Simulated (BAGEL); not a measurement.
# Si2H3OF (SMILES F[Si]O[SiH3]): HF/STO-3G (density fitting with qzvpp-jkfit)

Aim: the vertical singlet–triplet gap of Si2H3OF at HF/STO-3G (density fitting with qzvpp-jkfit), from 2 runs. 

Program for the calculation: BAGEL 1.2.2.

1 further run of the same task is left out (set aside as unsound or not needed).

## (1) The molecule

Si2H3OF: 7 atoms, total charge 0, spin state singlet. SMILES: `F[Si]O[SiH3]`. The coordinates come from a PBE0-D4/def2-TZVP relaxation. This is one conformer, not always the lowest.

Bond lengths: F1–Si2 1.617 Å, Si2–O3 1.630 Å, O3–Si4 1.657 Å, Si4–H5 1.482 Å, Si4–H6 1.483 Å, Si4–H7 1.483 Å. Angles: F1–Si2–O3 101.9°, Si2–O3–Si4 146.4°, O3–Si4–H5 107.7°, O3–Si4–H6 109.7°, O3–Si4–H7 109.7°, H5–Si4–H6 109.9°, H5–Si4–H7 109.9°, H6–Si4–H7 109.9°.

## (2) A single-point energy at HF/STO-3G (density fitting with qzvpp-jkfit)

Input file hf.json:

```json
{ "bagel": [

{
  "title": "molecule",
  "basis": "sto-3g",
  "df_basis": "qzvpp-jkfit",
  "angstrom": true,
  "geometry": [
    { "atom": "F", "xyz": [       0.639300,      -1.829500,       1.608700 ] },
    { "atom": "Si", "xyz": [      -0.428700,      -2.165500,       0.441500 ] },
    { "atom": "O", "xyz": [      -0.538300,      -0.736500,      -0.334600 ] },
    { "atom": "Si", "xyz": [      -0.025600,       0.837100,      -0.406700 ] },
    { "atom": "H", "xyz": [      -0.705100,       1.480700,      -1.555500 ] },
    { "atom": "H", "xyz": [      -0.385700,       1.537800,       0.850000 ] },
    { "atom": "H", "xyz": [       1.444000,       0.875800,      -0.603300 ] }
  ]
},

{ "title": "hf" },

{ "title": "print", "file": "orbitals.molden", "orbitals": true }

]}
```

Run with:

```
$ BAGEL_NUM_THREADS=1 BAGEL hf.json > hf.out
```

The log of the run:

```text
* using 1 threads per process

  ===============================================================
  ===============================================================

  *** Geometry ***

  { "atom" : "F", "xyz" : [      1.208102,     -3.457254,      3.040002 ] },
  { "atom" : "Si", "xyz" : [     -0.810126,     -4.092202,      0.834314 ] },
  { "atom" : "O", "xyz" : [     -1.017240,     -1.391783,     -0.632302 ] },
  { "atom" : "Si", "xyz" : [     -0.048377,      1.581890,     -0.768552 ] },
  { "atom" : "H", "xyz" : [     -1.332446,      2.798117,     -2.939469 ] },
  { "atom" : "H", "xyz" : [     -0.728867,      2.906021,      1.606267 ] },
  { "atom" : "H", "xyz" : [      2.728765,      1.655022,     -1.140072 ] },

  Number of auxiliary basis functions:      464

  Since a DF basis is specified, we compute 2- and 3-index integrals:
    o Being stored without compression. Storage requirement is 0.004 GB

  Number of basis functions:       31
  Number of electrons      :       48

    * METHOD: MOLECULE                             0.15

  *** RHF ***

  === Nuclear Repulsion ===
   211.0236356848

      * DIIS with orbital gradients will be used.

  === RHF iteration (sto-3g) ===
      0       -744.78068992          0.01556783           0.02
      1       -744.86251159          0.00565141           0.02
      2       -744.87112292          0.00104556           0.02
      3       -744.87161886          0.00035101           0.02
      4       -744.87169538          0.00009018           0.02
      5       -744.87170135          0.00002302           0.02
      6       -744.87170170          0.00000380           0.02
      7       -744.87170171          0.00000101           0.02
      8       -744.87170172          0.00000024           0.02
      9       -744.87170172          0.00000010           0.02
     10       -744.87170172          0.00000004           0.02
     11       -744.87170172          0.00000001           0.02
    * SCF iteration converged.

    * Permanent dipole moment:
           (    0.062094,    -0.117508,     0.129188) a.u.

    * METHOD: HF                                   0.30

    * METHOD: PRINT                                0.00

  ===============================================================
```

Wall time 0.62 s (1 thread of Arm Neoverse V1, shared host).

## (3) The triplet at the same level

Input file calc.json:

```json
{ "bagel" : [

{
  "title" : "molecule",
  "basis" : "sto-3g",
  "df_basis" : "qzvpp-jkfit",
  "angstrom" : true,
  "geometry" : [
    { "atom" : "F", "xyz" : [    0.639300,   -1.829500,    1.608700 ] },
    { "atom" : "Si", "xyz" : [   -0.428700,   -2.165500,    0.441500 ] },
    { "atom" : "O", "xyz" : [   -0.538300,   -0.736500,   -0.334600 ] },
    { "atom" : "Si", "xyz" : [   -0.025600,    0.837100,   -0.406700 ] },
    { "atom" : "H", "xyz" : [   -0.705100,    1.480700,   -1.555500 ] },
    { "atom" : "H", "xyz" : [   -0.385700,    1.537800,    0.850000 ] },
    { "atom" : "H", "xyz" : [    1.444000,    0.875800,   -0.603300 ] }
  ]
},
{
  "title" : "uhf",
  "nopen" : 2
},
{
  "title" : "print",
  "file" : "orbitals.molden",
  "orbitals" : true
}

]}
```

Run with:

```
$ BAGEL_NUM_THREADS=1 BAGEL calc.json > calc.out
```

The log of the run:

```text
* using 1 threads per process

  ===============================================================
  ===============================================================

  *** Geometry ***

  { "atom" : "F", "xyz" : [      1.208102,     -3.457254,      3.040002 ] },
  { "atom" : "Si", "xyz" : [     -0.810126,     -4.092202,      0.834314 ] },
  { "atom" : "O", "xyz" : [     -1.017240,     -1.391783,     -0.632302 ] },
  { "atom" : "Si", "xyz" : [     -0.048377,      1.581890,     -0.768552 ] },
  { "atom" : "H", "xyz" : [     -1.332446,      2.798117,     -2.939469 ] },
  { "atom" : "H", "xyz" : [     -0.728867,      2.906021,      1.606267 ] },
  { "atom" : "H", "xyz" : [      2.728765,      1.655022,     -1.140072 ] },

  Number of auxiliary basis functions:      464

  Since a DF basis is specified, we compute 2- and 3-index integrals:
    o Being stored without compression. Storage requirement is 0.004 GB

  Number of basis functions:       31
  Number of electrons      :       48

    * METHOD: MOLECULE                             0.15

  *** Open-shell HF ***

  === Nuclear Repulsion ===
   211.0236356848

      * DIIS with orbital gradients will be used.

  === UHF iteration (sto-3g) ===
      0       -744.67470950          0.02658014           0.04
      1       -744.74881933          0.00691812           0.04
      2       -744.75476901          0.00262346           0.04
      3       -744.75571722          0.00091103           0.04
      4       -744.75609408          0.00028497           0.04
      5       -744.75615269          0.00013089           0.04
      6       -744.75617304          0.00004905           0.04
      7       -744.75617608          0.00002492           0.04
      8       -744.75617724          0.00000922           0.04
      9       -744.75617741          0.00000339           0.04
     10       -744.75617742          0.00000170           0.04
     11       -744.75617743          0.00000094           0.04
     12       -744.75617743          0.00000038           0.04
     13       -744.75617743          0.00000007           0.04
     14       -744.75617743          0.00000003           0.04
     15       -744.75617743          0.00000001           0.04
     16       -744.75617743          0.00000001           0.04
    * SCF iteration converged.

    * S^2 (UHF) is 2.0057

    * Permanent dipole moment:
           (    0.353739,     0.529590,     0.199155) a.u.

    * METHOD: UHF                                  0.72

    * METHOD: PRINT                                0.00

  ===============================================================
```

It took 1.1 s on 1 thread of Arm Neoverse V1, shared host.

## (4) Summary of results

At HF/STO-3G (density fitting with qzvpp-jkfit):

| quantity | value |
| --- | --- |
| singlet: total energy | -744.87170 Eh |
| singlet: dipole moment | 0.47 D |
| singlet: HOMO energy | -6.44 eV |
| singlet: LUMO energy | 7.33 eV |
| singlet: HOMO–LUMO gap | 13.78 eV |
| triplet: total energy | -744.75618 Eh |
| triplet: dipole moment | 1.70 D |
| triplet: ⟨S²⟩ | 2.006 |
| vertical energy of the triplet above the singlet | 3.144 eV |

**Reading.** At this shape the triplet lies 3.14 eV (303 kJ/mol) above the singlet. In a minimal basis such a difference can be off by several eV, whatever the method.
